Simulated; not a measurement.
**CsCrI4: a trial structure relaxed**

The task: take a trial cell of CsCrI4 to zero force and stress.

Method: DFT PBE, scalar-relativistic, plane waves, PAW.

1 further run of the same task is left out (it didn't finish). Runs told in other sessions of the task aren't counted.

**1. Starting point**

Symmetry: P4/mmm, No. 123, tetragonal system. Conventional cell: a = 5.643 Å, b = 5.643 Å, c = 9.579 Å, α = 90.00°, β = 90.00°, γ = 90.00°. Cs (site symmetry 4/mmm) has 8 I at 4.44 Å in its first shell of neighbours. Cr (site symmetry 4/mmm) has 6 I at 2.82 to 2.85 Å in its first shell of neighbours. Around I (site symmetry 4mm) lie 1 Cr at 2.85 Å. Around I (site symmetry mmm) lie 2 Cr at 2.82 Å.

Structure file:

```cif
data_structure
_symmetry_space_group_name_H-M 'P 1'
_symmetry_Int_Tables_number 1
_cell_length_a 5.6430
_cell_length_b 5.6430
_cell_length_c 9.5788
_cell_angle_alpha 90.000
_cell_angle_beta 90.000
_cell_angle_gamma 90.000
_cell_volume 305.02
loop_
_atom_site_label
_atom_site_type_symbol
_atom_site_fract_x
_atom_site_fract_y
_atom_site_fract_z
_atom_site_occupancy
Cs1 Cs 0.50000 0.50000 0.50000 1
Cr1 Cr 0.00000 0.00000 0.00000 1
I1 I 0.00000 0.00000 0.70247 1
I2 I 0.50000 0.00000 0.00000 1
I3 I 0.00000 0.50000 0.00000 1
I4 I 0.00000 0.00000 0.29753 1
```

The cell is invented: perovskite family, Dion-Jacobson layers, n = 1 (P4/mmm, No. 123). Lengths come from tabulated atomic sizes and are only a guess.

**2. The guess as it stands, on a coarse mesh**

Contents of input.yaml:

```yaml
crystal:
  lattice:
    - [5.643, 0.0, 0.0]
    - [0.0, 5.643, 0.0]
    - [0.0, 0.0, 9.57880162]
  atoms:
    - { symbol: Cs, position: [0.5, 0.5, 0.5] }
    - { symbol: Cr, position: [0.0, 0.0, 0.0], spin: 3.0 }
    - { symbol: I, position: [0.0, 0.0, 0.702468] }
    - { symbol: I, position: [0.5, 0.0, 0.0] }
    - { symbol: I, position: [0.0, 0.5, 0.0] }
    - { symbol: I, position: [0.0, 0.0, 0.297532] }
basis:
  ecutwfc: 420
kpoints:
  mp_grid: { grid: [4, 4, 2] }
hamiltonian:
  xc: pbe
scf:
  occupations: { method: gaussian, width: 0.1 }
  lower_state_search: "off"
output:
  forces: true
  stress: true
  eigenvalues: true
  populations: true
magnetization:
  spin_polarized: true
```

Launch:

```console
dft run input.yaml --threads 1 --pin off --max-ram 2560MiB --backend cpu --events-out ev --progress --plain --runs-dir out
```

The log of the run, cut to the lines that bear on the results:

```text
[...]
SCF converged after 16 iterations
an eigenvalue changed by more than its tolerance at an iteration that met the thresholds in force, so the SCF went on 1 time: the last check found none over its tolerance
Magnetization: 3.1548 μB (47.0774 up, 43.9226 down)
Absolute magnetization: 4.0605 μB (∫|ρ↑−ρ↓|, with the PAW one-centre terms)
Spin contamination: 0.3517 ħ² per cell (⟨S²⟩ above its minimum at these occupations)
Per-site moments (μB) at R_I (Å): [(0.001456881389488691, 1.8300779946996615), (3.3326170590922586, 1.16386875), (-0.06857117811037203, 1.1756250014857592), (-0.09055089719539888, 1.16386875), (-0.09055089719540055, 1.16386875), (-0.06857117811037203, 1.1756250014857592)]
Free energy (F): -39103.910686 eV
[...]
E sigma→0 (E₀):  -39103.897233 eV
Entropy (-TS):   -0.026907 eV (-4.484 meV/atom)
Fermi energy:    2.953921 eV
[...]
--- Forces (eV/Å), atoms counted from 1 ---
  atom   1  Cs     0.00000000    -0.00000000     0.00000000
  atom   2  Cr     0.00000000     0.00000000     0.00000000
  atom   3  I      0.00000000     0.00000000     0.34553405
  atom   4  I     -0.00000000     0.00000000     0.00000000
  atom   5  I      0.00000000     0.00000000     0.00000000
  atom   6  I      0.00000000     0.00000000    -0.34553405
[...]
--- Stress (GPa, compression-positive) ---
       -0.918681       0.000000       0.000000
        0.000000      -0.918681       0.000000
        0.000000       0.000000      -1.593259
  P = ⅓ Tr σ = -1.1435 GPa (-11.435 kbar)
--- Band table (eV; the first three rows and the last of 24) ---
[...]
--- Löwdin populations: 6 sites ---
  site symbol       q [e]    m [muB]
     0     Cs      8.2279     0.0057
     1     Cr     13.3130     3.5520
     2      I     17.4146    -0.0979
     3      I     17.1984    -0.1303
     4      I     17.1984    -0.1303
     5      I     17.4146    -0.0979
  spilling = 0.002562 (of n_electrons = 91.000000)
```

Run time: 1.7 min. Hardware: 1 thread of Intel Xeon at 2.50GHz (Skylake/Cascade Lake), shared host; peak memory 0.83 GiB.

Site by site:

```
atom  moment in the atom's sphere (μB)  Löwdin electrons
 Cs1                              0.00              8.23
 Cr2                              3.33             13.31
  I3                             -0.07             17.41
  I4                             -0.09             17.20
  I5                             -0.09             17.20
  I6                             -0.07             17.41
```

The Löwdin counts miss 0.23 of the 91 electrons, which the atomic orbitals do not span, so they are no charges.

The probe gives pressure -1.1 GPa, largest force 0.35 eV/Å, gap on this mesh none (metal). The relaxation goes to the converged mesh at once.

**3. Full relaxation**

input.yaml, as its differences from that of step 2:

```diff
@@ -7,3 +7,3 @@
     - { symbol: Cs, position: [0.5, 0.5, 0.5] }
-    - { symbol: Cr, position: [0.0, 0.0, 0.0], spin: 3.0 }
+    - { symbol: Cr, position: [0.0, 0.0, 0.0], spin: 3.67 }
     - { symbol: I, position: [0.0, 0.0, 0.702468] }
@@ -15,3 +15,3 @@
 kpoints:
-  mp_grid: { grid: [4, 4, 2] }
+  mp_grid: { grid: [8, 8, 4] }
 hamiltonian:
@@ -20,3 +20,2 @@
   occupations: { method: gaussian, width: 0.1 }
-  lower_state_search: "off"
 output:
@@ -28 +27,6 @@
   spin_polarized: true
+relax:
+  adjacent_minimum: "off"
+  f_tol: 0.01
+  max_steps: 80
+  cell: { stress_tol: 0.05 }
```

Launch:

```console
dft run input.yaml --threads 1 --pin off --max-ram 2560MiB --backend cpu --events-out ev --progress --plain --runs-dir out
```

The log of the run:

```text
Warning: RAYON_NUM_THREADS=1 ignored (pool sized by the plan → 1); use --threads N
Engine: dft, x86_64-unknown-linux-gnu
Pseudopotentials: kind: paw
Pseudopotential: Cs, paw, valence charge 9, recommended cutoff 420 eV (normal), Cs.paw
Pseudopotential: Cr, paw, valence charge 14, recommended cutoff 420 eV (normal), Cr.paw
Pseudopotential: I, paw, valence charge 17, recommended cutoff 420 eV (normal), I.paw
Functional definition: PBE
  parameter kappa = 0.804
  parameter beta = 0.06672455060314922
  exchange = pbe_x(kappa = kappa, mu = beta*pi^2/3)
  correlation = pbe_c(beta = beta)
Crystal: 6 atoms, lattice volume = 305.022 Å³
Basis set: ecut = 420 eV, 5973 PW (Γ), exchange–correlation on 80×80×144 points (8 copies of the dense FFT grid, shifted against one another)
Bands: 57, of which v1, the nominal top of the filled ones, is band 46 counted from 1 (45 counted from 0)
Symmetry: 16 space group operations
Space group: P4/mmm (ITA 123), of the structure as read, at distance tolerance 6.7e-5 Å
Magnetic group: BNS 123.339 (UNI 999), of the structure as read, at distance tolerance 6.7e-5 Å
k-points: 45 of 256
Non-local potential: Cs, projectors of the file, l = 0: 3, l = 1: 2, l = 2: 2, l = 3: 2
Non-local potential: Cr, projectors of the file, l = 0: 3, l = 1: 2, l = 2: 3, l = 3: 1
Non-local potential: I, projectors of the file, l = 0: 2, l = 1: 2, l = 2: 2, l = 3: 2
PAW form: soft (Blöchl's): semilocal exchange-correlation on the pseudo side does not see the compensation charge
PAW one-centre angular grid: Cs, 194 points (default); XC on 64 Gauss nodes
PAW one-centre angular grid: Cr, 590 points (default); XC on 64 Gauss nodes
PAW one-centre angular grid: I, 590 points (default); XC on 64 Gauss nodes
Initial density: superposition of atomic densities (chi_scale 0.1, normalization cell, long waves kept (reshape's long-wave potential 0.17 eV rms))
Starting moments: Σ|m| = 3.67 μB on 1 of 6 sites
Initial wavefunctions: pseudopotential atomic-orbital guess
Functional: x = pbe(κ = 0.804, μ = 0.2195149727645171), c = pbe(β = 0.06672455060314922)
SCF iter   1: F=—  HF=-39106.059054 eV  |F-HF|=—  |Δ(HF+E_count)|=         —  Δρ=3.18e-2 (↑3.18e-2 ↓1.30e-2)  dr2=9.45e0  dr2_m=4.54e-1  M=3.661 μB ∫|m|=4.126 μB  β_m=0.30  ethr=3.10e-3  ⟨swp⟩=10.2  Hψ=22986  notcnv=0  defer=8
Mixer restart at iter 1: flushing history
preconditioner: auto → none  [metal: Δε(μ)=0.025 eV  Ē_g=8.054 eV  σ=0.100 eV  W_gap=0.14  n_scr=50 (ndim 8)  ℏωp=13.6 eV  f_vac=0.215  D(μ)=4.03/eV (n_scr^D=16)  sad-step TF]
SCF iter   2: F=—  HF=-39104.801954 eV  |F-HF|=—  |Δ(HF+E_count)|=    1.26e0  Δρ=1.21e-2 (↑1.21e-2 ↓8.16e-3)  dr2=3.05e0  dr2_m=8.19e-2  M=3.391 μB ∫|m|=4.061 μB  β_m=0.38  ethr=3.10e-3  ⟨swp⟩=3.4  Hψ=10249  notcnv=0  defer=393
SCF iter   3: F=—  HF=-39103.852958 eV  |F-HF|=—  |Δ(HF+E_count)|=   9.49e-1  Δρ=6.14e-3 (↑6.14e-3 ↓4.00e-3)  dr2=5.57e-1  dr2_m=2.86e-2  M=3.297 μB ∫|m|=4.066 μB  β_m=0.39  ethr=3.10e-3  ⟨swp⟩=4.0  Hψ=8690  notcnv=0  defer=466
SCF iter   4: F=—  HF=-39103.807696 eV  |F-HF|=—  |Δ(HF+E_count)|=   4.53e-2  Δρ=4.91e-3 (↑4.91e-3 ↓2.83e-3)  dr2=3.68e-1  dr2_m=1.14e-2  M=3.227 μB ∫|m|=4.003 μB  β_m=0.36  ethr=6.12e-4  ⟨swp⟩=3.9  Hψ=8262  notcnv=0  defer=464
SCF iter   5: F=—  HF=-39103.838443 eV  |F-HF|=—  |Δ(HF+E_count)|=   3.07e-2  Δρ=2.64e-3 (↑2.64e-3 ↓1.57e-3)  dr2=4.00e-2  dr2_m=5.21e-3  M=3.162 μB ∫|m|=4.010 μB  β_m=0.61  ethr=4.04e-4  ⟨swp⟩=3.3  Hψ=7016  notcnv=0  defer=463
SCF iter   6: F=—  HF=-39103.898391 eV  |F-HF|=—  |Δ(HF+E_count)|=         —  Δρ=8.24e-4 (↑8.24e-4 ↓3.75e-4)  dr2=7.82e-3  dr2_m=5.00e-4  M=3.140 μB ∫|m|=4.004 μB  β_m=0.61  ethr=4.39e-5  ⟨swp⟩=2.9  Hψ=10353  notcnv=0  defer=488
SCF iter   7: F=—  HF=-39103.897636 eV  |F-HF|=—  |Δ(HF+E_count)|=   7.55e-4  Δρ=2.89e-4 (↑2.89e-4 ↓1.64e-4)  dr2=2.60e-4  dr2_m=1.06e-4  M=3.135 μB ∫|m|=3.983 μB  β_m=0.66  ethr=8.59e-6  ⟨swp⟩=2.1  Hψ=6389  notcnv=0  defer=488
SCF iter   8: F=—  HF=-39103.897564 eV  |F-HF|=—  |Δ(HF+E_count)|=   7.23e-5  Δρ=1.23e-4 (↑1.23e-4 ↓1.02e-4)  dr2=8.00e-5  dr2_m=2.42e-5  M=3.138 μB ∫|m|=3.978 μB  β_m=0.66  ethr=2.86e-7  ⟨swp⟩=2.4  Hψ=9274  notcnv=0  defer=488
SCF iter   9: F=—  HF=-39103.897607 eV  |F-HF|=—  |Δ(HF+E_count)|=   4.30e-5  Δρ=4.08e-5 (↑3.46e-5 ↓4.08e-5)  dr2=1.56e-5  dr2_m=2.81e-6  M=3.140 μB ∫|m|=3.974 μB  β_m=0.68  ethr=8.80e-8  ⟨swp⟩=2.0  Hψ=8185  notcnv=0  defer=488
SCF iter  10: F=—  HF=-39103.897607 eV  |F-HF|=—  |Δ(HF+E_count)|=   5.30e-7  Δρ=2.76e-5 (↑2.76e-5 ↓1.65e-5)  dr2=2.03e-6  dr2_m=1.27e-6  M=3.140 μB ∫|m|=3.973 μB  β_m=0.68  ethr=1.72e-8  ⟨swp⟩=2.0  Hψ=8104  notcnv=0  defer=488
SCF iter  11: F=—  HF=-39103.897607 eV  |F-HF|=—  |Δ(HF+E_count)|=   2.72e-8  Δρ=1.24e-5 (↑1.24e-5 ↓3.26e-6)  dr2=4.08e-7  dr2_m=1.56e-7  M=3.141 μB ∫|m|=3.973 μB  β_m=0.72  ethr=2.23e-9  ⟨swp⟩=2.4  Hψ=8205  notcnv=0  defer=488
SCF iter  12: F=—  HF=-39103.897607 eV  |F-HF|=—  |Δ(HF+E_count)|=   9.41e-9  Δρ=4.03e-6 (↑4.03e-6 ↓2.53e-6)  dr2=9.66e-8  dr2_m=1.10e-8  M=3.141 μB ∫|m|=3.973 μB  β_m=0.61  ethr=4.48e-10  ⟨swp⟩=2.1  Hψ=9255  notcnv=0  defer=488
SCF iter  13: F=-39103.897607 eV  HF=-39103.897607 eV  |F-HF|=1.19e-8  |Δ(HF+E_count)|=   5.61e-9  Δρ=1.50e-6 (↑1.50e-6 ↓8.77e-7)  dr2=1.35e-8  dr2_m=1.90e-9  M=3.141 μB ∫|m|=3.973 μB  ethr=1.06e-10  ⟨swp⟩=15.6  Hψ=30848  notcnv=0
SCF 1 converged in 13 iterations: F = -39103.897607 eV  dr2 = 1.35e-8
relax step   1: F+E_penalty+E_count = -39103.89760714 eV  Δ(F+E_penalty+E_count) = +0.000e0 eV  max|allowed force component| = 3.296e-1 eV/Å  Δτ_max = 0.0000 Å  P = -1.202 GPa  Ω = 305.022 Å³  (13 SCF iters, dr2 threshold 1.00e-7 eV, accepted)
[... 21 lines left out ...]
relax step   2: F+E_penalty+E_count = -39103.97269714 eV  Δ(F+E_penalty+E_count) = -7.509e-2 eV  max|allowed force component| = 1.220e-1 eV/Å  Δτ_max = 0.0192 Å  P = -0.636 GPa  Ω = 293.965 Å³  energy of the carried Pulay correction = +8.005e-4 eV  (11 SCF iters, dr2 threshold 6.00e-7 eV, accepted)
[... 17 lines left out ...]
relax step   3: F+E_penalty+E_count = -39104.00265984 eV  Δ(F+E_penalty+E_count) = -2.996e-2 eV  max|allowed force component| = 4.700e-3 eV/Å  Δτ_max = 0.0395 Å  P = +0.177 GPa  Ω = 278.121 Å³  energy of the carried Pulay correction = +2.001e-3 eV  (10 SCF iters, dr2 threshold 6.00e-7 eV, accepted)
[... 14 lines left out ...]
relax step   4: F+E_penalty+E_count = -39104.00405362 eV  Δ(F+E_penalty+E_count) = -1.394e-3 eV  max|allowed force component| = 2.491e-3 eV/Å  Δτ_max = 0.0102 Å  P = -0.003 GPa  Ω = 281.487 Å³  energy of the carried Pulay correction = +1.740e-3 eV  (9 SCF iters, dr2 threshold 9.50e-8 eV, accepted)
[... 15 lines left out ...]
relax step   5: F+E_penalty+E_count = -39104.00230691 eV  Δ(F+E_penalty+E_count) = +1.747e-3 eV  max|allowed force component| = 2.681e-3 eV/Å  Δτ_max = 0.0000 Å  P = -0.002 GPa  Ω = 281.487 Å³  stress off target by 4.84e-2 GPa  SCF on the basis re-selected at this cell (its energy is not comparable with the rows above)  (10 SCF iters)
basis re-selected at this cell: Δ(F+E_penalty+E_count) = +1.747e-3 eV, ΔP = +0.000 GPa vs the last step (what re-selecting the basis moved, of the pressure what is left beyond the Pulay correction that the steps carried, after the strain that the cell walked since its last selection, with what the two solves' SCF thresholds leave and, on support functions, any second-order correction that the steps lacked; it is no measure of the basis error at this ecutwfc). The dense FFT grid was sized anew with the basis: this SCF ran on 40×40×64 points, the steps before it on 40×40×72, so part of this shift can come from that change (see relax.cell in the input reference). This SCF's stress stands 4.84e-2 GPa from its target on what of the cell is left free (relax.cell.stress_tol is 5.00e-2 GPa) and its largest allowed force component is 2.68e-3 eV/Å (relax.f_tol is 1.00e-2 eV/Å): within both
SCF converged after 10 iterations
Magnetization: 3.1640 μB (47.0820 up, 43.9180 down)
Absolute magnetization: 3.8238 μB (∫|ρ↑−ρ↓|, with the PAW one-centre terms)
Spin contamination: 0.2331 ħ² per cell (⟨S²⟩ above its minimum at these occupations)
Per-site moments (μB) at R_I (Å): [(0.0026230438633776413, 1.7853596449611642), (3.1483868534522634, 1.1330062907354521), (-0.044695542402137765, 1.1330062907354521), (-0.05286998428012101, 1.1409002488760034), (-0.052869984280119, 1.1409002488760034), (-0.04469554240213747, 1.1330062907354532)]
Free energy (F): -39104.002307 eV
Harris-Foulkes:  -39104.002307 eV  (|F-HF|=1.46e-11)
Internal energy: -39103.985805 eV  (E = F + TS)
E sigma→0 (E₀):  -39103.994056 eV
Entropy (-TS):   -0.016502 eV (-2.750 meV/atom)
Fermi energy:    3.763559 eV
--- Per-component energies (eV) ---
  E_band       = -2041.914815
  E_kinetic    = 1236.295322
  E_local      = -13895.927310  (includes V_loc(G=0)·N_el)
  E_nonlocal   = -248.710702
  E_hartree    = 6806.428947
  E_xc         = -822.708151
  E_vxc        = -814.072562  (∫ρ·V_xc dr)
  E_paw        = -25531.044801  (= ΣΔE_a)
  E_vpaw       = -1932.357663  (= ΣTr[D̂ρ^β])
  E_aug_tail   = 0.000334  (compensation charges beyond the density's cutoff)
  E_ewald      = -6648.319445
  E_smearing   = -0.016502  (= −TS)
  E_closure    = -0.000000  (closes the sum)
  Σ components = -39104.002307   (vs F -39104.002307, Δ=0.00e0)
--- Forces (eV/Å), atoms counted from 1 ---
  atom   1  Cs     0.00000000     0.00000000     0.00000000
  atom   2  Cr     0.00000000    -0.00000000     0.00000000
  atom   3  I      0.00000000     0.00000000    -0.00268097
  atom   4  I      0.00000000     0.00000000     0.00000000
  atom   5  I      0.00000000     0.00000000     0.00000000
  atom   6  I      0.00000000     0.00000000     0.00268097
  max |Σ_I F_I| component: 3.16e-29 eV/Å
--- Stress (GPa, compression-positive) ---
        0.020783       0.000000       0.000000
        0.000000       0.020783       0.000000
        0.000000       0.000000      -0.048442
  P = ⅓ Tr σ = -0.0023 GPa (-0.023 kbar)
--- Band table (eV; the first three rows and the last of 90) ---
  k-point 0 ↑: bands = ["-68.8093", "-40.5098", "-40.5090", "-40.4679", "-40.4647", "-40.4362", "-40.4362", "-40.3154", "-40.3154", "-40.3141", "-40.3131", "-40.1981", "-40.1981", "-40.1674", "-40.0843", "-40.0486", "-40.0486", "-40.0482", "-40.0482", "-40.0305", "-39.9566", "-39.9566", "-39.9562", "-39.9561", "-17.5155", "-8.6022", "-7.7001", "-7.5945", "-7.4898", "-4.2827", "-4.2827", "-4.2818", "0.4198", "0.4198", "0.5180", "1.3257", "1.9194", "1.9194", "2.4450", "2.7777", "2.7793", "2.7793", "3.2280", "3.2365", "3.2365", "3.4329", "3.4329", "3.6027", "3.8292", "6.8578", "7.2138", "7.8878", "9.2219", "9.6063", "9.9513", "10.1876", "10.1876"]
[... 3 lines left out ...]
--- Relaxed structure (4 steps of the walk, 4 accepted, 1 SCFs on fresh bases) ---
  F+E_penalty+E_count = -39104.00230691 eV   max|allowed force component| = 2.681e-3 eV/Å   (the final SCF, on the basis selected at the relaxed cell)
  cell:  # Å, volume = 281.4868 Å³
    - [5.531637570307895, 6.458030633142231e-34, 0.0]
    - [6.458030633142231e-34, 5.531637570307895, 0.0]
    - [0.0, 0.0, 9.199212465753833]
  atoms:
    - { symbol: Cs, position: [0.5, 0.5, 0.5] }
    - { symbol: Cr, position: [2.693034018683419e-35, -3.0663258628573584e-36, -3.018337687731212e-20] }
    - { symbol: I, position: [1.0932118293665362e-35, -1.3331851577640664e-37, 0.7014220589904212] }
    - { symbol: I, position: [0.5, -1.9997777366461065e-36, -3.018337687731212e-20] }
    - { symbol: I, position: [-6.265970241491124e-35, 0.5, -3.018337687731212e-20] }
    - { symbol: I, position: [1.146539235677099e-35, -4.132873989068613e-36, 0.298577941009579] }
--- Löwdin populations: 6 sites ---
  site symbol       q [e]    m [muB]
     0     Cs      8.2401     0.0080
     1     Cr     13.3582     3.3638
     2      I     17.3875    -0.0616
     3      I     17.1905    -0.0655
     4      I     17.1905    -0.0655
     5      I     17.3875    -0.0616
  spilling = 0.002702 (of n_electrons = 91.000000)
```

Wall time 24 min (1 thread of Intel Xeon at 2.50GHz (Skylake/Cascade Lake), shared host); peak memory 1.3 GiB.

Step by step:

| step | E - E(step 1) (eV/cell) | largest force component (eV/Å) | pressure (GPa) | volume (Å³) |
| --- | --- | --- | --- | --- |
| 1 | 0.0000 | 0.3296 | -1.20 | 305.02 |
| 2 | -0.0751 | 0.1220 | -0.64 | 293.97 |
| 3 | -0.1051 | 0.0047 | 0.18 | 278.12 |
| 4 | -0.1064 | 0.0025 | 0.00 | 281.49 |
| 5 | -0.1047 | 0.0027 | 0.00 | 281.49 |

Step 1 is the start. Step 5 repeats the geometry before it on a plane-wave basis chosen anew for that cell, so its energy need not be comparable with the rows above.

|  | before | after | change |
| --- | --- | --- | --- |
| a (Å) | 5.643 | 5.532 | -2.0 % |
| b (Å) | 5.643 | 5.532 | -2.0 % |
| c (Å) | 9.579 | 9.199 | -4.0 % |
| volume (Å³/atom) | 50.84 | 46.91 | -7.7 % |
| shortest distance (Å) | 2.821 | 2.747 | -2.7 % |
| space group (0.01 Å) | P4/mmm | P4/mmm | same |

Forces and stress were held to the start's 16 operations: a distortion of lower symmetry was not tested.

By site:

```
atom  moment in the atom's sphere (μB)  Löwdin electrons
 Cs1                              0.00              8.24
 Cr2                              3.15             13.36
  I3                             -0.04             17.39
  I4                             -0.05             17.19
  I5                             -0.05             17.19
  I6                             -0.04             17.39
```

The Löwdin counts miss 0.25 of the 91 electrons, which the atomic orbitals do not span, so they are no charges.

(Continued in part 2 of 2.)
